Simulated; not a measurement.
# MgZn3O4: from a guess to a relaxed structure

Aim: relax a trial structure of MgZn3O4 and see where it ends.

Computed with an electronic-structure code (DFT PBE, scalar-relativistic, plane waves, PAW, unless a step's input says otherwise).

1 further run of the same task is left out (it didn't finish).

## 1. The starting structure

Symmetry: Cmmm, No. 65, orthorhombic system. The conventional cell has a = 6.503 Å, b = 9.197 Å, c = 3.251 Å, α = 90.00°, β = 90.00°, γ = 90.00°. Mg (site symmetry mmm) has 6 O at 2.30 Å as nearest neighbours. Around Zn (site symmetry 2/m) lie 6 O at 2.30 Å. Zn (site symmetry mmm) is surrounded by 6 O at 2.30 Å. Around O (site symmetry 2mm) lie 2 Mg at 2.30 Å and 4 Zn at 2.30 Å. O (site symmetry m2m) has 5 Zn at 2.30 Å and 1 Mg at 2.30 Å as nearest neighbours.

As a file:

```cif
data_structure
_symmetry_space_group_name_H-M 'Cmmm'
_symmetry_Int_Tables_number 65
_cell_length_a 6.5029
_cell_length_b 9.1965
_cell_length_c 3.2515
_cell_angle_alpha 90.000
_cell_angle_beta 90.000
_cell_angle_gamma 90.000
_cell_volume 194.45
loop_
_atom_site_label
_atom_site_type_symbol
_atom_site_symmetry_multiplicity
_atom_site_Wyckoff_symbol
_atom_site_fract_x
_atom_site_fract_y
_atom_site_fract_z
_atom_site_occupancy
Mg1 Mg 2 d 0.00000 0.00000 0.50000 1
Zn1 Zn 4 e 0.25000 0.25000 0.00000 1
Zn2 Zn 2 c 0.50000 0.00000 0.50000 1
O1 O 4 g 0.75000 0.00000 0.00000 1
O2 O 4 j 0.50000 0.75000 0.50000 1
```


## 2. Probe: one point on a coarse mesh

Contents of input.yaml:

```yaml
crystal:
  lattice:
    - [3.25145864, -4.59825691, 0.0]
    - [3.25145864, 4.59825691, 0.0]
    - [0.0, 0.0, 3.25145864]
  atoms:
    - { symbol: Mg, position: [0.0, 0.0, 0.5] }
    - { symbol: Zn, position: [0.0, 0.5, 0.0] }
    - { symbol: Zn, position: [0.5, 0.0, 0.0] }
    - { symbol: Zn, position: [0.5, 0.5, 0.5] }
    - { symbol: O, position: [0.75, 0.75, 0.0] }
    - { symbol: O, position: [0.75, 0.25, 0.5] }
    - { symbol: O, position: [0.25, 0.25, 0.0] }
    - { symbol: O, position: [0.25, 0.75, 0.5] }
basis:
  ecutwfc: 420
kpoints:
  mp_grid: { grid: [4, 4, 6] }
hamiltonian:
  xc: pbe
scf:
  occupations: { method: gaussian, width: 0.1 }
  lower_state_search: "off"
output:
  forces: true
  stress: true
  eigenvalues: true
```

Launch:

```sh
dft run input.yaml --threads 1 --pin off --max-ram 2560MiB --backend cpu --events-out ev --progress --plain --runs-dir out
```

Output (excerpt; [...] marks lines left out):

```text
[...]
SCF converged after 7 iterations
Free energy (F): -14152.491816 eV
[...]
E sigma→0 (E₀):  -14152.491797 eV
Entropy (-TS):   -0.000038 eV (-0.005 meV/atom)
Fermi energy:    6.689335 eV
[...]
--- Forces (eV/Å), atoms counted from 1 ---
  atom   1  Mg     0.00000000     0.00000000     0.00000000
  atom   2  Zn    -0.00000000     0.00000000     0.00000000
  atom   3  Zn     0.00000000    -0.00000000     0.00000000
  atom   4  Zn     0.00000000     0.00000000     0.00000000
  atom   5  O      0.21225308     0.00000000     0.00000000
  atom   6  O      0.00000000    -0.12807948     0.00000000
  atom   7  O     -0.21225308     0.00000000     0.00000000
  atom   8  O      0.00000000     0.12807948     0.00000000
[...]
--- Stress (GPa, compression-positive) ---
      -20.443652       0.000000       0.000000
        0.000000     -20.277521       0.000000
        0.000000       0.000000     -19.978852
  P = ⅓ Tr σ = -20.2333 GPa (-202.333 kbar)
--- Band table (eV; the first three rows and the last of 28) ---
[...]
```

Run time: 14 s. Hardware: 1 thread of Intel Xeon at 2.50GHz (Skylake/Cascade Lake), shared host; peak memory 0.42 GiB.

Read-out: pressure -20.2 GPa, largest force 0.21 eV/Å, gap on this mesh 0.39 eV. A guess like this is first relaxed loosely on the coarse mesh.

## 3. A loose first relaxation

input.yaml, as its differences from that of step 2:

```diff
@@ -27 +27,6 @@
   eigenvalues: true
+relax:
+  adjacent_minimum: "off"
+  f_tol: 0.04
+  max_steps: 70
+  cell: { stress_tol: 0.4 }
```

Launch:

```sh
dft run input.yaml --threads 1 --pin off --max-ram 2560MiB --backend cpu --events-out ev --progress --plain --runs-dir out
```

Output:

```text
Warning: RAYON_NUM_THREADS=1 ignored (pool sized by the plan → 1); use --threads N
Engine: dft, x86_64-unknown-linux-gnu
Pseudopotentials: kind: paw
Pseudopotential: Mg, paw, valence charge 10, recommended cutoff 420 eV (normal), Mg.paw
Pseudopotential: Zn, paw, valence charge 12, recommended cutoff 420 eV (normal), Zn.paw
Pseudopotential: O, paw, valence charge 6, recommended cutoff 420 eV (normal), O.paw
Functional definition: PBE
  parameter kappa = 0.804
  parameter beta = 0.06672455060314922
  exchange = pbe_x(kappa = kappa, mu = beta*pi^2/3)
  correlation = pbe_c(beta = beta)
Crystal: 8 atoms, lattice volume = 97.225 Å³
Basis set: ecut = 420 eV, 1951 PW (Γ), exchange–correlation on 80×80×48 points (8 copies of the dense FFT grid, shifted against one another)
Bands: 43, of which v1, the nominal top of the filled ones, is band 35 counted from 1 (34 counted from 0)
Symmetry: 8 space group operations
Space group: Cmmm (ITA 65), of the structure as read, at distance tolerance 4.6e-5 Å
k-points: 28 of 96
Non-local potential: Mg, projectors of the file, l = 0: 3, l = 1: 2, l = 2: 1
Non-local potential: Zn, projectors of the file, l = 0: 2, l = 1: 2, l = 2: 3, l = 3: 1
Non-local potential: O, projectors of the file, l = 0: 2, l = 1: 2, l = 2: 1
PAW form: soft (Blöchl's): semilocal exchange-correlation on the pseudo side does not see the compensation charge
PAW one-centre angular grid: Mg, 110 points (default); XC on 64 Gauss nodes
PAW one-centre angular grid: Zn, 590 points (default); XC on 64 Gauss nodes
PAW one-centre angular grid: O, 110 points (default); XC on 64 Gauss nodes
Initial density: superposition of atomic densities (neutral atoms: chi_scale 0, normalization atom), corrected by the library's trained network
Initial wavefunctions: pseudopotential atomic-orbital guess
Functional: x = pbe(κ = 0.804, μ = 0.2195149727645171), c = pbe(β = 0.06672455060314922)
SCF iter   1: F=—  HF=-14152.491742 eV  |F-HF|=—  |Δ(HF+E_count)|=         —  Δρ=1.26e-3  dr2=9.10e-4  ethr=1.77e-3  ⟨swp⟩=6.3  Hψ=5030  notcnv=0  defer=5
preconditioner: auto → Resta (q_TF=auto, 2.583 Å⁻¹)  ε∞=7.0  [insulator: Δε(μ)=0.395 eV  Ē_g=12.131 eV  σ=0.100 eV  W_gap=0.99  n_scr=30 (ndim 8)  ℏωp=29.7 eV  f_vac=0.000  D(μ)=0.01/eV (n_scr^D=0)  ε∞_Penn≈7.0]
SCF iter   2: F=—  HF=-14152.491771 eV  |F-HF|=—  |Δ(HF+E_count)|=   2.91e-5  Δρ=4.96e-4  dr2=2.21e-4  ethr=1.30e-6  ⟨swp⟩=2.1  Hψ=2440  notcnv=0  defer=7
SCF iter   3: F=—  HF=-14152.491898 eV  |F-HF|=—  |Δ(HF+E_count)|=   1.27e-4  Δρ=3.33e-4  dr2=9.36e-5  ethr=3.16e-7  ⟨swp⟩=2.0  Hψ=1736  notcnv=0  defer=7
SCF iter   4: F=—  HF=-14152.491818 eV  |F-HF|=—  |Δ(HF+E_count)|=   8.01e-5  Δρ=8.71e-5  dr2=1.11e-5  ethr=1.34e-7  ⟨swp⟩=2.0  Hψ=1856  notcnv=0  defer=7
SCF iter   5: F=—  HF=-14152.491817 eV  |F-HF|=—  |Δ(HF+E_count)|=   5.33e-7  Δρ=4.98e-5  dr2=2.42e-6  ethr=1.59e-8  ⟨swp⟩=2.3  Hψ=1945  notcnv=0  defer=7
SCF iter   6: F=—  HF=-14152.491816 eV  |F-HF|=—  |Δ(HF+E_count)|=   7.49e-7  Δρ=1.89e-5  dr2=4.85e-7  ethr=3.45e-9  ⟨swp⟩=2.9  Hψ=2115  notcnv=0  defer=7
SCF iter   7: F=-14152.491816 eV  HF=-14152.491816 eV  |F-HF|=8.76e-8  |Δ(HF+E_count)|=   9.34e-8  Δρ=8.22e-6  dr2=4.86e-8  ethr=1.43e-10  ⟨swp⟩=7.6  Hψ=6227  notcnv=0
SCF 1 converged in 7 iterations: F = -14152.491816 eV  dr2 = 4.86e-8
relax step   1: F+E_penalty+E_count = -14152.49181623 eV  Δ(F+E_penalty+E_count) = +0.000e0 eV  max|allowed force component| = 2.123e-1 eV/Å  Δτ_max = 0.0000 Å  P = -20.233 GPa  Ω = 97.225 Å³  (7 SCF iters, dr2 threshold 1.00e-7 eV, accepted)
Crystal: 8 atoms, lattice volume = 84.298 Å³
Basis set: ecut = 420 eV, 1643 PW (Γ), exchange–correlation on 80×80×48 points (8 copies of the dense FFT grid, shifted against one another)
Initial density: handed on by an earlier stage of this run
Initial wavefunctions: those handed on with the density
iter 1 solved again at ethr=1.80e-4 eV; its pass at ethr=3.10e-3 eV (dr2=1.26e-1 eV) is discarded
SCF iter   1: F=—  HF=-14153.754354 eV  |F-HF|=—  |Δ(HF+E_count)|=         —  Δρ=1.33e-2  dr2=1.22e-1  ethr=1.80e-4  ⟨swp⟩=1.5  Hψ=5678  notcnv=0
preconditioner: auto → Resta (q_TF=auto, 2.645 Å⁻¹)  ε∞=6.7  [insulator: Δε(μ)=1.067 eV  Ē_g=13.302 eV  σ=0.100 eV  W_gap=1.00  n_scr=30 (ndim 8)  ℏωp=31.8 eV  f_vac=0.000  D(μ)=0.00/eV (n_scr^D=0)  ε∞_Penn≈6.7]
SCF iter   2: F=—  HF=-14153.718232 eV  |F-HF|=—  |Δ(HF+E_count)|=   3.61e-2  Δρ=5.15e-3  dr2=2.49e-2  ethr=1.74e-4  ⟨swp⟩=2.0  Hψ=2182  notcnv=0
SCF iter   3: F=—  HF=-14153.711381 eV  |F-HF|=—  |Δ(HF+E_count)|=   6.85e-3  Δρ=3.00e-3  dr2=8.64e-3  ethr=3.56e-5  ⟨swp⟩=2.0  Hψ=2023  notcnv=0  defer=6
SCF iter   4: F=—  HF=-14153.709719 eV  |F-HF|=—  |Δ(HF+E_count)|=   1.66e-3  Δρ=1.05e-3  dr2=9.11e-4  ethr=1.23e-5  ⟨swp⟩=2.0  Hψ=1804  notcnv=0  defer=6
SCF iter   5: F=—  HF=-14153.709878 eV  |F-HF|=—  |Δ(HF+E_count)|=   1.59e-4  Δρ=2.25e-4  dr2=5.21e-5  ethr=1.30e-6  ⟨swp⟩=2.1  Hψ=2013  notcnv=0  defer=7
SCF iter   6: F=—  HF=-14153.709878 eV  |F-HF|=—  |Δ(HF+E_count)|=   1.24e-7  Δρ=9.37e-5  dr2=7.52e-6  ethr=7.44e-8  ⟨swp⟩=2.0  Hψ=1884  notcnv=0  defer=7
SCF iter   7: F=—  HF=-14153.709881 eV  |F-HF|=—  |Δ(HF+E_count)|=   2.96e-6  Δρ=1.05e-4  dr2=4.80e-6  ethr=1.07e-8  ⟨swp⟩=2.1  Hψ=1899  notcnv=0  defer=7
SCF iter   8: F=-14153.709876 eV  HF=-14153.709876 eV  |F-HF|=1.28e-7  |Δ(HF+E_count)|=   4.13e-6  Δρ=1.08e-5  dr2=2.45e-7  ethr=1.14e-9  ⟨swp⟩=7.8  Hψ=6473  notcnv=0
SCF 2 converged in 8 iterations: F = -14153.709876 eV  dr2 = 2.45e-7
relax step   2: F+E_penalty+E_count = -14153.70987631 eV  Δ(F+E_penalty+E_count) = -1.218e0 eV  max|allowed force component| = 1.644e-1 eV/Å  Δτ_max = 0.0155 Å  P = -6.724 GPa  Ω = 84.298 Å³  energy of the carried Pulay correction = +4.796e-2 eV  (8 SCF iters, dr2 threshold 8.00e-7 eV, accepted)
Crystal: 8 atoms, lattice volume = 79.033 Å³
Basis set: ecut = 420 eV, 1559 PW (Γ), exchange–correlation on 80×80×48 points (8 copies of the dense FFT grid, shifted against one another)
iter 1 solved again at ethr=4.81e-5 eV; its pass at ethr=3.10e-3 eV (dr2=3.37e-2 eV) is discarded
SCF iter   1: F=—  HF=-14153.817806 eV  |F-HF|=—  |Δ(HF+E_count)|=         —  Δρ=7.11e-3  dr2=3.28e-2  ethr=4.81e-5  ⟨swp⟩=1.3  Hψ=5485  notcnv=0
preconditioner: auto → Resta (q_TF=auto, 2.674 Å⁻¹)  ε∞=6.7  [insulator: Δε(μ)=1.317 eV  Ē_g=13.758 eV  σ=0.100 eV  W_gap=1.00  n_scr=30 (ndim 8)  ℏωp=32.9 eV  f_vac=0.000  D(μ)=0.00/eV (n_scr^D=0)  ε∞_Penn≈6.7]
SCF iter   2: F=—  HF=-14153.808550 eV  |F-HF|=—  |Δ(HF+E_count)|=   9.26e-3  Δρ=2.82e-3  dr2=7.21e-3  ethr=4.69e-5  ⟨swp⟩=2.0  Hψ=1806  notcnv=0
SCF iter   3: F=—  HF=-14153.806802 eV  |F-HF|=—  |Δ(HF+E_count)|=   1.75e-3  Δρ=1.55e-3  dr2=2.08e-3  ethr=1.03e-5  ⟨swp⟩=2.0  Hψ=1905  notcnv=0
SCF iter   4: F=—  HF=-14153.806327 eV  |F-HF|=—  |Δ(HF+E_count)|=   4.74e-4  Δρ=5.42e-4  dr2=2.53e-4  ethr=2.98e-6  ⟨swp⟩=2.0  Hψ=1805  notcnv=0
SCF iter   5: F=—  HF=-14153.806348 eV  |F-HF|=—  |Δ(HF+E_count)|=   2.07e-5  Δρ=1.23e-4  dr2=1.36e-5  ethr=3.61e-7  ⟨swp⟩=2.0  Hψ=1923  notcnv=0
SCF iter   6: F=—  HF=-14153.806347 eV  |F-HF|=—  |Δ(HF+E_count)|=   1.23e-6  Δρ=5.53e-5  dr2=2.10e-6  ethr=1.94e-8  ⟨swp⟩=2.1  Hψ=2037  notcnv=0
SCF iter   7: F=—  HF=-14153.806347 eV  |F-HF|=—  |Δ(HF+E_count)|=   1.29e-7  Δρ=4.34e-5  dr2=8.71e-7  ethr=1.14e-9  ⟨swp⟩=7.5  Hψ=6007  notcnv=0
SCF iter   8: F=-14153.806346 eV  HF=-14153.806346 eV  |F-HF|=7.97e-8  |Δ(HF+E_count)|=   5.83e-7  Δρ=1.01e-5  dr2=8.30e-8  ethr=1.14e-9  ⟨swp⟩=5.8  Hψ=5049  notcnv=0
SCF 3 converged in 8 iterations: F = -14153.806346 eV  dr2 = 8.30e-8
relax step   3: F+E_penalty+E_count = -14153.80634615 eV  Δ(F+E_penalty+E_count) = -9.647e-2 eV  max|allowed force component| = 4.159e-2 eV/Å  Δτ_max = 0.0203 Å  P = +2.933 GPa  Ω = 79.033 Å³  energy of the carried Pulay correction = +6.953e-2 eV  (8 SCF iters, dr2 threshold 8.00e-7 eV, accepted)
[... 11 lines left out ...]
relax step   4: F+E_penalty+E_count = -14153.81310434 eV  Δ(F+E_penalty+E_count) = -6.758e-3 eV  max|allowed force component| = 4.827e-3 eV/Å  Δτ_max = 0.0043 Å  P = -0.226 GPa  Ω = 80.558 Å³  energy of the carried Pulay correction = +6.315e-2 eV  (6 SCF iters, dr2 threshold 8.00e-7 eV, accepted)
[... 12 lines left out ...]
relax step   5: F+E_penalty+E_count = -14153.78223277 eV  Δ(F+E_penalty+E_count) = +3.087e-2 eV  max|allowed force component| = 9.166e-3 eV/Å  Δτ_max = 0.0000 Å  P = -0.750 GPa  Ω = 80.558 Å³  stress off target by 7.98e-1 GPa  SCF on the basis re-selected at this cell (its energy is not comparable with the rows above)  (7 SCF iters)
[... 13 lines left out ...]
relax step   6: F+E_penalty+E_count = -14153.78485887 eV  Δ(F+E_penalty+E_count) = -2.626e-3 eV  max|allowed force component| = 3.291e-3 eV/Å  Δτ_max = 0.0009 Å  P = +0.000 GPa  Ω = 80.189 Å³  energy of the carried Pulay correction = +1.742e-3 eV  (6 SCF iters, dr2 threshold 8.00e-7 eV, accepted)
iter 1 solved again at ethr=2.13e-8 eV; its pass at ethr=3.10e-3 eV (dr2=1.49e-5 eV) is discarded
SCF iter   1: F=—  HF=-14153.782842 eV  |F-HF|=—  |Δ(HF+E_count)|=         —  Δρ=4.75e-5  dr2=3.11e-7  ethr=2.13e-8  ⟨swp⟩=3.0  Hψ=8498  notcnv=0
preconditioner: auto → Resta (q_TF=auto, 2.667 Å⁻¹)  ε∞=6.8  [insulator: Δε(μ)=1.192 eV  Ē_g=13.585 eV  σ=0.100 eV  W_gap=1.00  n_scr=30 (ndim 8)  ℏωp=32.7 eV  f_vac=0.000  D(μ)=0.00/eV (n_scr^D=0)  ε∞_Penn≈6.8]
SCF iter   2: F=—  HF=-14153.782836 eV  |F-HF|=—  |Δ(HF+E_count)|=   6.50e-6  Δρ=2.68e-5  dr2=1.52e-7  ethr=4.44e-10  ⟨swp⟩=2.0  Hψ=2184  notcnv=0
SCF iter   3: F=—  HF=-14153.782836 eV  |F-HF|=—  |Δ(HF+E_count)|=   1.03e-7  Δρ=7.68e-6  dr2=9.72e-9  ethr=2.17e-10  ⟨swp⟩=2.0  Hψ=1921  notcnv=0
iter 4 did not close the SCF: its close was put off for the readings that it lacked (scf_convergence_deferred on its scf_iter line)
SCF iter   4: F=-14153.782836 eV  HF=-14153.782836 eV  |F-HF|=2.30e-9  |Δ(HF+E_count)|=   2.84e-9  Δρ=1.99e-6  dr2=2.56e-9  ethr=1.39e-11  ⟨swp⟩=2.0  Hψ=2072  notcnv=0
iter 5 did not close the SCF: its close was put off for the readings that it lacked (scf_convergence_deferred on its scf_iter line)
SCF iter   5: F=-14153.782836 eV  HF=-14153.782836 eV  |F-HF|=2.55e-11  |Δ(HF+E_count)|=  3.35e-10  Δρ=5.13e-7  dr2=2.15e-10  ethr=3.66e-12  ⟨swp⟩=2.0  Hψ=1958  notcnv=0
SCF iter   6: F=-14153.782836 eV  HF=-14153.782836 eV  |F-HF|=3.46e-11  |Δ(HF+E_count)|=  1.44e-10  Δρ=1.82e-7  dr2=4.37e-11  ethr=1.00e-12  ⟨swp⟩=2.5  Hψ=4109  notcnv=0
SCF 7 converged in 6 iterations: F = -14153.782836 eV  dr2 = 4.37e-11
relax step   7: F+E_penalty+E_count = -14153.78283561 eV  Δ(F+E_penalty+E_count) = +2.023e-3 eV  max|allowed force component| = 3.096e-3 eV/Å  Δτ_max = 0.0000 Å  P = -0.020 GPa  Ω = 80.189 Å³  stress off target by 6.16e-2 GPa  SCF on the basis re-selected at this cell (its energy is not comparable with the rows above)  (6 SCF iters)
basis re-selected at this cell: Δ(F+E_penalty+E_count) = +2.023e-3 eV, ΔP = -0.020 GPa vs the last step (what re-selecting the basis moved, of the pressure what is left beyond the Pulay correction that the steps carried, after the strain that the cell walked since its last selection, with what the two solves' SCF thresholds leave and, on support functions, any second-order correction that the steps lacked; it is no measure of the basis error at this ecutwfc). This SCF's stress stands 6.16e-2 GPa from its target on what of the cell is left free (relax.cell.stress_tol is 4.00e-1 GPa) and its largest allowed force component is 3.10e-3 eV/Å (relax.f_tol is 4.00e-2 eV/Å): within both
SCF converged after 6 iterations
Free energy (F): -14153.782836 eV
Harris-Foulkes:  -14153.782836 eV  (|F-HF|=3.46e-11)
Internal energy: -14153.782836 eV  (E = F + TS)
E sigma→0 (E₀):  -14153.782836 eV
Fermi energy:    9.907892 eV
--- Per-component energies (eV) ---
  E_band       = -84.402339
  E_kinetic    = 1171.862832
  E_local      = -6848.654804  (includes V_loc(G=0)·N_el)
  E_nonlocal   = 2151.416213
  E_hartree    = 2701.890783
  E_xc         = -734.152197
  E_vxc        = -568.592118  (∫ρ·V_xc dr)
  E_paw        = -6427.553236  (= ΣΔE_a)
  E_vpaw       = -1394.224385  (= ΣTr[D̂ρ^β])
  E_aug_tail   = 0.008524  (compensation charges beyond the density's cutoff)
  E_ewald      = -6168.600950
  E_smearing   = -0.000000  (= −TS)
  E_closure    = -0.000000  (closes the sum)
  Σ components = -14153.782836   (vs F -14153.782836, Δ=0.00e0)
--- Forces (eV/Å), atoms counted from 1 ---
  atom   1  Mg     0.00000000     0.00000000     0.00000000
  atom   2  Zn     0.00000000    -0.00000000     0.00000000
  atom   3  Zn     0.00000000     0.00000000     0.00000000
  atom   4  Zn    -0.00000000     0.00000000     0.00000000
  atom   5  O      0.00291740     0.00000000     0.00000000
  atom   6  O      0.00000000     0.00309639     0.00000000
  atom   7  O     -0.00291740     0.00000000     0.00000000
  atom   8  O      0.00000000    -0.00309639     0.00000000
  max |Σ_I F_I| component: 4.34e-19 eV/Å
--- Stress (GPa, compression-positive) ---
        0.015953       0.000000       0.000000
        0.000000      -0.061615       0.000000
        0.000000       0.000000      -0.013348
  P = ⅓ Tr σ = -0.0197 GPa (-0.197 kbar)
--- Band table (eV; the first three rows and the last of 28) ---
  k-point 0: bands = ["-64.1263", "-30.8899", "-30.8883", "-30.8680", "-8.9437", "-7.7229", "-7.6370", "-7.5397", "2.3271", "2.5599", "3.5763", "3.6029", "4.0000", "4.0304", "4.0918", "4.1866", "4.5154", "4.5521", "4.6142", "4.6901", "4.8086", "4.8465", "4.8790", "4.9441", "5.4036", "5.6538", "6.7267", "6.7541", "8.0934", "8.0972", "8.1090", "8.5717", "8.5968", "9.2380", "9.3094", "10.5013", "14.2540", "14.8317", "15.0551", "18.2000", "19.5964", "19.8822", "19.9630"]
  k-point 1: bands = ["-64.1258", "-30.8885", "-30.8876", "-30.8763", "-8.7568", "-7.6734", "-7.5821", "-7.5087", "2.6563", "2.8227", "3.6501", "3.6831", "3.9328", "3.9918", "4.0073", "4.1516", "4.3499", "4.4879", "4.5172", "4.5736", "4.7109", "4.7874", "4.8375", "5.1822", "5.4058", "5.6167", "6.3524", "7.0403", "7.0982", "7.8812", "7.9427", "8.2808", "8.3571", "8.5214", "8.9938", "11.8938", "14.9826", "15.9479", "16.0404", "17.6272", "19.2895", "19.7447", "19.8819"]
  k-point 2: bands = ["-64.1248", "-30.8930", "-30.8862", "-30.8856", "-8.2861", "-7.5718", "-7.5218", "-7.4686", "3.2967", "3.4163", "3.4485", "3.8233", "3.8529", "3.8610", "3.8809", "3.9247", "3.9774", "4.4346", "4.4813", "4.5395", "4.6408", "4.7865", "4.8240", "5.4546", "5.4814", "5.8175", "6.0565", "6.2315", "6.5256", "6.6478", "7.5991", "7.7408", "8.0484", "8.2289", "8.9407", "13.9489", "16.2008", "16.4935", "17.9394", "17.9537", "18.0883", "19.2378", "19.6634"]
  k-point 27: bands = ["-64.1243", "-30.9012", "-30.8855", "-30.8842", "-7.7287", "-7.6441", "-7.5872", "-7.5013", "2.3157", "2.5674", "3.5700", "3.6051", "4.0694", "4.0844", "4.0873", "4.1134", "4.2161", "4.2586", "4.8063", "4.8418", "4.8463", "4.8791", "4.9071", "4.9419", "5.1104", "5.3803", "5.7340", "6.6685", "6.7578", "6.7635", "6.8194", "8.5859", "8.6994", "9.2379", "9.3079", "13.3991", "14.8522", "14.8603", "15.0243", "18.1787", "19.6663", "19.6720", "19.8913"]
--- Relaxed structure (5 steps of the walk, 5 accepted, 2 SCFs on fresh bases) ---
  F+E_penalty+E_count = -14153.78283561 eV   max|allowed force component| = 3.096e-3 eV/Å   (the final SCF, on the basis selected at the relaxed cell)
  cell:  # Å, volume = 80.1894 Å³
    - [3.0460878600857066, -4.309942109708607, 0.0]
    - [3.0460878600857066, 4.309942109708607, 0.0]
    - [0.0, 0.0, 3.0540273241056624]
  atoms:
    - { symbol: Mg, position: [-1.0040371826056533e-19, -9.966688866288693e-20, 0.49999999999999994] }
    - { symbol: Zn, position: [2.7755575615628914e-17, 0.5, 0.0] }
    - { symbol: Zn, position: [0.5, 2.7755575615628914e-17, 0.0] }
    - { symbol: Zn, position: [0.5, 0.5, 0.49999999999999994] }
    - { symbol: O, position: [0.7549716152781374, 0.7549716152781374, 0.0] }
    - { symbol: O, position: [0.7520046311505717, 0.24799536884942835, 0.49999999999999994] }
    - { symbol: O, position: [0.2450283847218626, 0.2450283847218626, 0.0] }
    - { symbol: O, position: [0.24799536884942835, 0.7520046311505717, 0.49999999999999994] }
```

Run time: 1.7 min. Hardware: 1 thread of Intel Xeon at 2.50GHz (Skylake/Cascade Lake), shared host; peak memory 0.45 GiB.

Step by step:

| step | energy from step 1 (eV/cell) | largest force component (eV/Å) | pressure (GPa) | volume (Å³) |
| --- | --- | --- | --- | --- |
| 1 | 0.0000 | 0.2123 | -20.23 | 97.23 |
| 2 | -1.2181 | 0.1644 | -6.72 | 84.30 |
| 3 | -1.3145 | 0.0416 | 2.93 | 79.03 |
| 4 | -1.3213 | 0.0048 | -0.23 | 80.56 |
| 5 | -1.2904 | 0.0092 | -0.75 | 80.56 |
| 6 | -1.2930 | 0.0033 | 0.00 | 80.19 |
| 7 | -1.2910 | 0.0031 | -0.02 | 80.19 |

Step 1 is the start. Steps 5, 7 each repeat the geometry before them on a plane-wave basis chosen anew, so the energy can jump there without any move.

Lengths and angles in the start's conventional setting:

|  | before | after | change |
| --- | --- | --- | --- |
| a (Å) | 6.503 | 6.092 | -6.3 % |
| b (Å) | 9.197 | 8.620 | -6.3 % |
| c (Å) | 3.251 | 3.054 | -6.1 % |
| volume (Å³/atom) | 12.15 | 10.02 | -17.5 % |
| shortest distance (Å) | 2.299 | 2.135 | -7.1 % |
| space group (0.01 Å) | Cmmm | Cmmm | same |

Forces and stress were held to the start's 8 operations: a distortion of lower symmetry was not tested.

(Continued in part 2 of 2.)
